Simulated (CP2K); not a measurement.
**PM6 run of VOF3 (SMILES [O]=[V]([F])([F])[F])**

What is the energy change on altering one bond length of VOF3 at PM6? 

The calculation is run with CP2K 2026.2.

1 further run of the same task is left out (set aside as unsound or not needed).

## Step 1: The structure to begin with

VOF3 has 5 atoms, charge 0, and is taken as a singlet. SMILES: `[O]=[V]([F])([F])[F]`. The coordinates come from a PBE0-D4/def2-TZVP relaxation.

Bond lengths: O1–V2 1.541 Å, V2–F3 1.712 Å, V2–F4 1.712 Å, V2–F5 1.712 Å. Angles: O1–V2–F3 108.5°, O1–V2–F4 108.5°, O1–V2–F5 108.5°, F3–V2–F4 110.4°, F3–V2–F5 110.4°, F4–V2–F5 110.4°.

## Step 2: A single-point energy at PM6

mol.inp

```
&GLOBAL
    PROJECT mol
    RUN_TYPE ENERGY
    PRINT_LEVEL MEDIUM
&END GLOBAL

&FORCE_EVAL
    METHOD QS
    &DFT
        CHARGE 0
        MULTIPLICITY 1
        ! Quickstep
        &QS
            METHOD PM6
            EPS_DEFAULT 1.0E-10
            &SE
                &COULOMB
                    CUTOFF [angstrom] 50
                    RC_RANGE [angstrom] 0
                &END COULOMB
                &EXCHANGE
                    CUTOFF [angstrom] 50
                    RC_RANGE [angstrom] 0
                &END EXCHANGE
            &END SE
        &END QS
        &POISSON
            PERIODIC NONE
            POISSON_SOLVER ANALYTIC
        &END POISSON
        ! self-consistent field
        &SCF
            SCF_GUESS ATOMIC
            EPS_SCF 1.0E-06
            MAX_SCF 150
            ADDED_MOS 2
            &DIAGONALIZATION
                ALGORITHM STANDARD
            &END DIAGONALIZATION
            &MIXING
                METHOD DIRECT_P_MIXING
                ALPHA 0.4
            &END MIXING
            &SMEAR ON
                METHOD FERMI_DIRAC
                ELECTRONIC_TEMPERATURE [K] 300
            &END SMEAR
        &END SCF
        ! extra output
        &PRINT
            &MOMENTS
                PERIODIC F
                REFERENCE COM
                MAX_MOMENT 1
            &END MOMENTS
            &MO ON
                ENERGIES T
                OCCUPATION_NUMBERS T
                NDIGITS 6
                &EACH
                    QS_SCF 0
                &END EACH
                ADD_LAST NUMERIC
            &END MO
            &HIRSHFELD OFF
            &END HIRSHFELD
        &END PRINT
    &END DFT
    &SUBSYS
        &CELL
            ABC [angstrom] 18.6 18.2 18.5
            PERIODIC NONE
        &END CELL
        &COORD
            O      0.574800    -0.876700     1.160600
            V      0.016300    -0.024400     0.004800
            F     -1.387400     0.785400     0.556800
            F     -0.367300    -1.064100    -1.300000
            F      1.213500     1.106100    -0.463600
        &END COORD
        &TOPOLOGY
            &CENTER_COORDINATES
            &END CENTER_COORDINATES
        &END TOPOLOGY
    &END SUBSYS
&END FORCE_EVAL
```

Started as:

```sh
$ OMP_NUM_THREADS=1 cp2k.psmp -i mol.inp -o mol.out
```

Standard output:

```text
CP2K| version string:                                       CP2K version 2026.2
[...]
 GLOBAL| Method name                                                        CP2K
[...]
 GLOBAL| Run type                                                         ENERGY
[...]
                             - Atoms:                                          5
[...]
                             - Spherical basis functions:                     25
[...]
 Number of electrons:                                                         32
[...]
     1 P_Mix/Diag. 0.40E+00    0.0     1.53096820       -62.5168627529 -6.25E+01
[...]
    17 DIIS/Diag.  0.94E-07    0.0     0.00000017       -66.6578043933 -1.04E-11
  *** SCF run converged in    17 steps ***
  Core-core repulsion energy [eV]:                           2141.63021377993482
  Core Hamiltonian energy [eV]:                             -3090.30577155745459
  Two-electron integral energy [eV]:                        -1730.35108920797143
  Electronic energy [eV]:                                   -3955.48131616144065
  Electronic entropic energy:                                  -0.00000000000000
  Fermi energy:                                                -0.01575536864899
  Total energy [eV]:                                        -1813.85110238150537
  Atomic reference energy [eV]:                              1802.58354703316149
  Heat of formation [kcal/mol]:                              -259.83601964581254
[...]
 SE_DIPOLE| Moment [Debye]          0.73492262      -1.12139195       1.52117082
 SE_DIPOLE| Derivative [a.u.]       0.00000000       0.00000000       0.00000000
 ENERGY| Total FORCE_EVAL ( QS ) energy [hartree]            -66.657804393306407
[...]
```

Run time: 1.1 s. Hardware: 1 thread of Intel Xeon Platinum 8259CL at 2.50GHz (Skylake/Cascade Lake), shared host; peak memory 0.19 GiB.

## Step 3: The distorted shape

mol.inp

```
&GLOBAL
    PROJECT_NAME mol
    RUN_TYPE ENERGY
    PRINT_LEVEL MEDIUM
&END

&FORCE_EVAL
    METHOD QUICKSTEP
    &DFT
        # Quickstep
        &QS
            METHOD PM6
            EPS_DEFAULT 1.0E-10
            &SE
                &COULOMB
                    CUTOFF [angstrom] 50
                    RC_RANGE [angstrom] 0
                &END
                &EXCHANGE
                    CUTOFF [angstrom] 50
                    RC_RANGE [angstrom] 0
                &END
            &END
        &END
        &POISSON
            PERIODIC NONE
            POISSON_SOLVER ANALYTIC
        &END
        # self-consistent field
        &SCF
            SCF_GUESS ATOMIC
            EPS_SCF 1.0E-06
            MAX_SCF 150
            ADDED_MOS 2
            &DIAGONALIZATION
                ALGORITHM STANDARD
            &END
            &MIXING
                METHOD DIRECT_P_MIXING
                ALPHA 0.4
            &END
            &SMEAR ON
                METHOD FERMI_DIRAC
                ELECTRONIC_TEMPERATURE [K] 300
            &END
        &END
        # extra output
        &PRINT
            &MOMENTS
                PERIODIC F
                REFERENCE COM
                MAX_MOMENT 1
            &END
            &MO ON
                ENERGIES T
                OCCUPATION_NUMBERS T
                NDIGITS 6
                &EACH
                    QS_SCF 0
                &END
                ADD_LAST NUMERIC
            &END
            &HIRSHFELD OFF
            &END
        &END
    &END
    # atoms, cell and kinds
    &SUBSYS
        &CELL
            ABC 18.6 18.2 18.6
            PERIODIC NONE
        &END
        &COORD
            O      0.630638    -0.961912     1.276156
            V      0.016300    -0.024400     0.004800
            F     -1.387400     0.785400     0.556800
            F     -0.367300    -1.064100    -1.300000
            F      1.213500     1.106100    -0.463600
        &END
        &TOPOLOGY
            &CENTER_COORDINATES
            &END
        &END
    &END
&END
```

Started as:

```sh
$ OMP_NUM_THREADS=1 cp2k.psmp -i mol.inp > mol.out 2>&1
```

Standard output:

```text
CP2K| version string:                                       CP2K version 2026.2
[...]
 GLOBAL| Method name                                                        CP2K
[...]
 GLOBAL| Run type                                                         ENERGY
[...]
                             - Atoms:                                          5
[...]
                             - Spherical basis functions:                     25
[...]
 Number of electrons:                                                         32
[...]
     1 P_Mix/Diag. 0.40E+00    0.0     1.56235058       -62.6399882332 -6.26E+01
[...]
    16 DIIS/Diag.  0.21E-06    0.0     0.00000075       -66.6492125690 -9.49E-12
  *** SCF run converged in    16 steps ***
  Core-core repulsion energy [eV]:                           2107.93657661613406
  Core Hamiltonian energy [eV]:                             -3087.48748268415466
  Two-electron integral energy [eV]:                        -1668.13280176945705
  Electronic energy [eV]:                                   -3921.55388356888307
  Electronic entropic energy:                                  -0.00000000000000
  Fermi energy:                                                -0.02458930462256
  Total energy [eV]:                                        -1813.61730695274923
  Atomic reference energy [eV]:                              1802.58354703316149
  Heat of formation [kcal/mol]:                              -254.44456855094106
[...]
 SE_DIPOLE| Moment [Debye]          0.97873129      -1.49345800       2.02572292
 SE_DIPOLE| Derivative [a.u.]       0.00000000       0.00000000       0.00000000
 ENERGY| Total FORCE_EVAL ( QS ) energy [hartree]            -66.649212569017408
[...]
```

It took 1.1 s on 1 thread of Intel Xeon Platinum 8259CL at 2.50GHz (Skylake/Cascade Lake), shared host; peak memory 0.19 GiB.

## Step 4: Outcome

Level: PM6.

| quantity | value |
| --- | --- |
| first shape: total energy | -66.65780 Eh |
| first shape: dipole moment | 2.03 D |
| first shape: HOMO energy | -11.11 eV |
| first shape: LUMO energy | 0.47 eV |
| first shape: HOMO–LUMO gap | 11.58 eV |
| first shape: heat of formation | -259.8 kcal/mol |
| distorted shape: total energy | -66.64921 Eh |
| distorted shape: dipole moment | 2.70 D |
| distorted shape: HOMO energy | -10.95 eV |
| distorted shape: LUMO energy | 0.23 eV |
| distorted shape: HOMO–LUMO gap | 11.18 eV |
| distorted shape: heat of formation | -254.4 kcal/mol |
| energy change with the O1–V2 bond stretched from 1.541 to 1.695 Å | 0.234 eV |

In words: With the O1–V2 bond stretched from 1.541 to 1.695 Å the energy rises by 0.23 eV (22.6 kJ/mol). The first shape isn't relaxed at this level, so the change isn't measured from a minimum.
